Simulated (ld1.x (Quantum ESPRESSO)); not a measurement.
# Pseudopotential generation for fluorine: PAW, PBEsol

Task: generate the file, and judge it by its errors in other configurations, its logarithmic derivatives, its ghosts and its cutoff.

The numbers are computed with ld1.x (Quantum ESPRESSO) 7.5 (PBEsol, scalar-relativistic, spin-unpolarised reference atom).

### 1 Settings

Typed settings, in words:

* element: fluorine (F, Z = 9)
* type: PAW
* frozen core: [He]
* valence charge: 7
* reference configuration: 2s2 2p5
* partial waves: 2s (bound): rcut 0.50, rcutus 0.65 bohr; 2s channel at -1.2 Ry: rcut 0.50, rcutus 0.65 bohr; 2p (bound): rcut 1.45, rcutus 1.65 bohr; 2p channel at 2.55 Ry: rcut 1.45, rcutus 1.65 bohr; 3d channel at 0.15 Ry: rcut 1.30, rcutus 1.45 bohr; 3d channel at 1.2 Ry: rcut 1.30, rcutus 1.45 bohr
* local potential: all-electron potential smoothed inside 1.55 bohr (lloc = -1)
* core correction: Bessel-smoothed model core inside 0.55 bohr
* augmentation charge: BESSEL, radius 0.40 bohr

The outer shells as boxes (Hund's rule for the drawing; the calculation is spin-unpolarised):

```
[He] core
2s [↑↓]
2p [↑↓][↑↓][↑ ]
```

The nodes and maxima of the atom's own shells, from an earlier all-electron run, set the scale for the radii.

All-electron outer shells of the reference configuration (PBEsol, scalar-relativistic, ld1.x):

| shell | level (eV) | outermost node (bohr) | outermost maximum (bohr) |
| --- | --- | --- | --- |
| 1s | -661.16 | – | 0.11 |
| 2s | -29.72 | 0.24 | 0.76 |
| 2p | -11.05 | – | 0.71 |

### 2 Generating the potential

Contents of F.in:

```
 &input
   title='F', zed=9., rel=1, dft='PBESOL', iswitch=3,
   config='[He] 2s2 2p5 3d-2',
   nld=3, rlderiv=1.80, eminld=-4.0, emaxld=5.0, deld=0.02
 /
 &inputp
   pseudotype=3, lpaw=.true., tm=.true., lloc=-1, rcloc=1.55,
   nlcc=.true., new_core_ps=.true., rcore=0.55,
   which_augfun='BESSEL', rmatch_augfun=0.40,
   file_pseudopw='F.UPF', file_wfcaegen='ae.wfc', file_wfcncgen='nc.wfc', file_beta='beta', file_chi='chi', file_wfcusgen='us.wfc'
 /
6
2S  1  0   2.00   0.00  0.50  0.65  0.0
2S  1  0   0.00  -1.20  0.50  0.65  0.0
2P  2  1   5.00   0.00  1.45  1.65  0.0
2P  2  1   0.00   2.55  1.45  1.65  0.0
3D  3  2  -2.00   0.15  1.30  1.45  0.0
3D  3  2  -2.00   1.20  1.30  1.45  0.0
 &test
   configts(1)='2s2 2p5'
 /
```

Started as:

```
$ ld1.x < F.in > F.out
```

Output in F.out (without the banner and most projector matrices):

```text
     Program LD1 v.7.5
     --------------------------- All-electron run ----------------------------

     F
     scalar relativistic calculation

     atomic number is  9.00
     dft =PBESOL   lsd =0 sic =0 latt =0  beta=0.20 tr2=1.0E-14
     Exchange-correlation= PBESOL
                           (   1   4  10   8   0   0   0)
     mesh =1105 r(mesh) =  99.76081 a.u. xmin = -7.00 dx = 0.01250
     1 Ry =  13.60569312 eV, c = 137.03599908

     n l     nl                  e(Ry)          e(Ha)          e(eV)
     1 0     1S 1( 2.00)       -48.5945       -24.2973      -661.1624
     2 0     2S 1( 2.00)        -2.1844        -1.0922       -29.7204
     2 1     2P 1( 5.00)        -0.8123        -0.4061       -11.0517

     final scf error:  6.2E-15 reached in  22 iterations

     Etot =    -198.896219 Ry,     -99.448109 Ha,   -2706.120914 eV

     Ekin =     198.653027 Ry,      99.326514 Ha,    2702.812130 eV
     Encl =    -476.966171 Ry,    -238.483086 Ha,   -6489.455358 eV
     Eh   =      99.223089 Ry,      49.611545 Ha,    1349.998903 eV
     Exc  =     -19.806164 Ry,      -9.903082 Ha,    -269.476588 eV

     normalization and overlap integrals

     s(1S/1S) =  1.000000  <r> =   0.1767  <r2> =    0.0421  r(max) =   0.1139
     s(2S/2S) =  1.000000  <r> =   1.0060  <r2> =    1.2343  r(max) =   0.7617
     s(2P/2P) =  1.000000  <r> =   1.1047  <r2> =    1.6352  r(max) =   0.7066

     ------------------------ End of All-electron run ------------------------

     --------------------- Generating PAW atomic setup --------------------

      Generating local potential from pseudized AE potential:
      Matching radius rcloc =   1.5500

      Local pseudo, rcloc= 1.534 Estimated cut-off energy=    10.55 Ry

      Computing core charge for nlcc:

       r > 0.55 : true rho core
      Core charge pseudized with two Bessel functions
      Integrated core pseudo-charge :   0.33
      Wfc-us  2S rcutus= 0.656  Estimated cut-off energy=    99.67 Ry
      Wfc-us  2S rcutus= 0.656  Estimated cut-off energy=   101.08 Ry
      Wfc-us  2P rcutus= 1.653  Estimated cut-off energy=    29.35 Ry
      Wfc-us  2P rcutus= 1.653  Estimated cut-off energy=    60.07 Ry
      Wfc-us  3D rcutus= 1.459  Estimated cut-off energy=    47.59 Ry
      Wfc-us  3D rcutus= 1.459  Estimated cut-off energy=    48.53 Ry

     Required augmentation: BESSEL   radius:    0.400000
     Suggested rho cutoff for augmentation: 612.44 Ry

     Estimated PAW energy =  -58.468200 Ryd

     The PAW screened D coefficients
    -0.62845    -0.60385     0.00000     0.00000     0.00000     0.00000
    -0.60385    -0.58014     0.00000     0.00000     0.00000     0.00000
     0.00000     0.00000    -1.36297    -1.09513     0.00000     0.00000
     0.00000     0.00000    -1.09513    -5.58732     0.00000     0.00000
     0.00000     0.00000     0.00000     0.00000    -0.06899    -0.07534
     0.00000     0.00000     0.00000     0.00000    -0.07534    -0.08133

     The PAW descreened D coefficients (US)
    -0.07314    -0.03234     0.00000     0.00000     0.00000     0.00000
    -0.03234     0.00806     0.00000     0.00000     0.00000     0.00000
     0.00000     0.00000     4.02776    -2.12519     0.00000     0.00000
     0.00000     0.00000    -2.12519   -11.60024     0.00000     0.00000
     0.00000     0.00000     0.00000     0.00000    -0.07706    -0.07496
     0.00000     0.00000     0.00000     0.00000    -0.07496    -0.07122

     ------------------- End of pseudopotential generation -------------------

     [... the all-electron block is printed once more ...]


     Computing logarithmic derivative in   1.79328
     Computing logarithmic derivative in   1.79328
     Computing the partial wave expansion
     R is outside the sphere for l=    0 j= 0.00
     R is outside the sphere for l=    0 j= 0.00
     R is outside the sphere for l=    1 j= 0.00
     R is outside the sphere for l=    1 j= 0.00
     R is outside the sphere for l=    2 j= 0.00
     R is outside the sphere for l=    2 j= 0.00

     ---------------------- Testing the pseudopotential ----------------------

     F
     scalar relativistic calculation

     atomic number is  9.00   valence charge is  7.00
     dft = SLA  PW   PSX  PSC   lsd =0 sic =0 latt =0  beta=0.20 tr2=1.0E-14
     mesh =1105 r(mesh) =  99.76081 xmin = -7.00 dx = 0.01250

     n l     nl             e AE (Ry)        e PS (Ry)    De AE-PS (Ry)
     1 0     2S   1( 2.00)       -2.18441       -2.18441        0.00000
     2 1     2P   1( 5.00)       -0.81228       -0.81227       -0.00001

     eps = 9.6E-15  iter = 15

     Etot =    -198.896219 Ry,     -99.448109 Ha,   -2706.120914 eV
     Etotps =   -58.468203 Ry,     -29.234101 Ha,    -795.500425 eV

     Ekin =      50.293794 Ry,      25.146897 Ha,     684.281930 eV
     Encl =    -131.370805 Ry,     -65.685402 Ha,   -1787.390855 eV
     Ehrt =      42.414943 Ry,      21.207472 Ha,     577.084700 eV
     Ecxc =     -19.806135 Ry,      -9.903068 Ha,    -269.476199 eV
     (Ecc =      -0.559123 Ry,      -0.279562 Ha,      -7.607260 eV)

     ---------------------- End of pseudopotential test ----------------------
```

Run time: 1.7 s. Hardware: 1 thread of Intel Xeon 6975P-C, shared host. This counts the later configuration tests of the new file too.

All-electron and pseudo partial waves u(r) = r·R(r), from the program's wave files:

| r (bohr) | 2p AE | 2p PS | 2s AE | 2s PS |
| --- | --- | --- | --- | --- |
| 0.082 | 0.1004 | 0.0120 | -0.4495 | 0.1214 |
| 0.165 | 0.2907 | 0.0475 | -0.3039 | 0.2514 |
| 0.248 | 0.4804 | 0.1041 | 0.0169 | 0.3920 |
| 0.330 | 0.6359 | 0.1765 | 0.3377 | 0.5391 |
| 0.413 | 0.7540 | 0.2615 | 0.6051 | 0.6875 |
| 0.495 | 0.8334 | 0.3511 | 0.7983 | 0.8208 |
| 0.578 | 0.8811 | 0.4416 | 0.9259 | 0.9282 |
| 0.660 | 0.9022 | 0.5251 | 0.9958 | 0.9958 |
| 0.742 | 0.9036 | 0.5981 | 1.0224 | 1.0224 |
| 0.825 | 0.8902 | 0.6575 | 1.0166 | 1.0166 |
| 0.908 | 0.8663 | 0.6999 | 0.9878 | 0.9878 |
| 0.990 | 0.8356 | 0.7244 | 0.9442 | 0.9442 |
| 1.072 | 0.8004 | 0.7321 | 0.8911 | 0.8911 |
| 1.155 | 0.7621 | 0.7247 | 0.8321 | 0.8321 |
| 1.238 | 0.7224 | 0.7049 | 0.7709 | 0.7709 |
| 1.320 | 0.6829 | 0.6763 | 0.7103 | 0.7103 |
| 1.402 | 0.6438 | 0.6421 | 0.6513 | 0.6513 |
| 1.485 | 0.6051 | 0.6050 | 0.5940 | 0.5940 |
| 1.568 | 0.5677 | 0.5677 | 0.5398 | 0.5398 |
| 1.650 | 0.5321 | 0.5321 | 0.4897 | 0.4897 |
| 1.733 | 0.4978 | 0.4978 | 0.4426 | 0.4426 |
| 1.815 | 0.4655 | 0.4655 | 0.3996 | 0.3996 |
| 1.898 | 0.4345 | 0.4345 | 0.3597 | 0.3597 |
| 1.980 | 0.4057 | 0.4057 | 0.3236 | 0.3236 |
| 2.062 | 0.3785 | 0.3785 | 0.2908 | 0.2908 |
| 2.145 | 0.3526 | 0.3526 | 0.2606 | 0.2606 |

### 3 Transferability test

Contents of F.test.in:

```
 &input
   title='F', zed=9., rel=1, dft='PBESOL', iswitch=2,
   config='[He] 2s2 2p5 3d-2'
 /
 &test
   file_pseudo='F.UPF', nconf=8,
   configts(1)='2s2 2p5',
   configts(2)='2s2 2p4',
   configts(3)='2s2 2p3',
   configts(4)='2s2 2p2',
   configts(5)='2s1 2p6',
   configts(6)='2s1 2p5',
   configts(7)='2s2 2p4.5',
   configts(8)='2s2 2p5.3'
 /
```

Started as:

```
$ ld1.x < F.test.in > F.test.out
```

F.test.out, the pseudopotential blocks:

```text
     ---------------------- Testing the pseudopotential ----------------------

     F
     scalar relativistic calculation

     atomic number is  9.00   valence charge is  7.00
     dft =SLA  PW   PSX  PSC   lsd =0 sic =0 latt =0  beta=0.20 tr2=1.0E-14
     mesh =1105 r(mesh) =  99.76081 xmin = -7.00 dx = 0.01250

     n l     nl             e AE (Ry)        e PS (Ry)    De AE-PS (Ry)
     1 0     2S   1( 2.00)       -2.18441       -2.18441        0.00000
     2 1     2P   1( 5.00)       -0.81228       -0.81227       -0.00001

     eps = 8.4E-15  iter = 16

     Etot =    -198.896219 Ry,     -99.448109 Ha,   -2706.120914 eV
     Etotps =   -58.468203 Ry,     -29.234101 Ha,    -795.500425 eV

     Ekin =      50.293840 Ry,      25.146920 Ha,     684.282557 eV
     Encl =    -131.370845 Ry,     -65.685423 Ha,   -1787.391406 eV
     Ehrt =      42.414939 Ry,      21.207469 Ha,     577.084644 eV
     Ecxc =     -19.806137 Ry,      -9.903068 Ha,    -269.476220 eV
     (Ecc =      -0.559123 Ry,      -0.279562 Ha,      -7.607260 eV)

     ---------------------- End of pseudopotential test ----------------------
```

7 tests gave no usable energy difference (2s2 2p4; 2s2 2p3; 2s2 2p2; 2s1 2p6; others); the test run stopped with "negative rho".

### 4 Does it scatter like the atom?

Taken from the files of the generation run. The phase is arctan(r·u′/u) with u = r·R, unwrapped, with energies in Ry. A pole is an energy at which the radial function vanishes at the test radius. The pseudo phase is shifted by a multiple of π to meet the all-electron one at the reference energy. Levels narrower than the energy grid can be missing from the poles. Left out: s, where the overlap operator is not positive , so their phases aren't trusted. The last column is the largest difference on the grid between −1 and +1 Ry.

```tsv
channel	radius (bohr)	reference (Ry)	poles AE	poles PS	window around the reference with phases within 0.05 rad (Ry)	largest difference near zero (rad)
p	1.79	-0.81	-0.16	-0.16	the whole range	0.000
d	1.79	0.15	none	none	the whole range	0.000
```

Phases (rad) along the scan:

| E (Ry) | p AE | p PS | d AE | d PS |
| --- | --- | --- | --- | --- |
| -4.00 | 1.274 | 1.273 | 1.332 | 1.332 |
| -3.52 | 1.248 | 1.248 | 1.321 | 1.321 |
| -3.04 | 1.212 | 1.212 | 1.309 | 1.309 |
| -2.56 | 1.160 | 1.159 | 1.295 | 1.295 |
| -2.08 | 1.067 | 1.067 | 1.279 | 1.279 |
| -1.60 | 0.852 | 0.851 | 1.259 | 1.259 |
| -1.12 | -0.005 | -0.005 | 1.235 | 1.235 |
| -0.64 | -1.252 | -1.252 | 1.206 | 1.206 |
| -0.16 | -1.572 | -1.573 | 1.168 | 1.168 |
| 0.32 | -1.703 | -1.703 | 1.119 | 1.119 |
| 0.80 | -1.789 | -1.789 | 1.051 | 1.051 |
| 1.28 | -1.865 | -1.865 | 0.951 | 0.951 |
| 1.76 | -1.947 | -1.947 | 0.795 | 0.795 |
| 2.24 | -2.052 | -2.052 | 0.529 | 0.529 |
| 2.72 | -2.205 | -2.205 | 0.085 | 0.084 |
| 3.20 | -2.456 | -2.456 | -0.468 | -0.468 |
| 3.68 | -2.885 | -2.886 | -0.885 | -0.886 |
| 4.16 | -3.460 | -3.463 | -1.133 | -1.133 |
| 4.64 | -3.918 | -3.921 | -1.281 | -1.282 |

### 5 Plane-wave convergence, by spherical Bessel functions

A separate test, outside the generator: the pseudo-atom's Hamiltonian at the reference potential is diagonalised in spherical Bessel functions j_l(qr) that vanish at 20 bohr, with q² up to the cutoff.

No cutoffs are read. The overlap operator is not positive in s (lowest eigenvalue -2.454), so the test is not defined there. The ghost test is not conclusive.

### 6 Outcome

| quantity | value |
| --- | --- |
| cutoffs | not determined |
| bound ghosts | not determined |
| configuration tests | no usable energy difference |
| largest phase difference near zero energy, channels read | 0.000 rad |
| lowest eigenvalue of the overlap (Bessel basis) | -2.454 (s) |

**Reading.** The overlap operator is not positive definite in s, so a plane-wave run would break down once the basis is large enough. The test run broke off, so later configurations gave nothing; no test gave an energy difference. No cutoffs are read. Ghosts could not be judged. Near zero energy the phases of the channels with partial waves that could be evaluated agree within 0.001 rad. All of this concerns the isolated atom, not yet a solid.
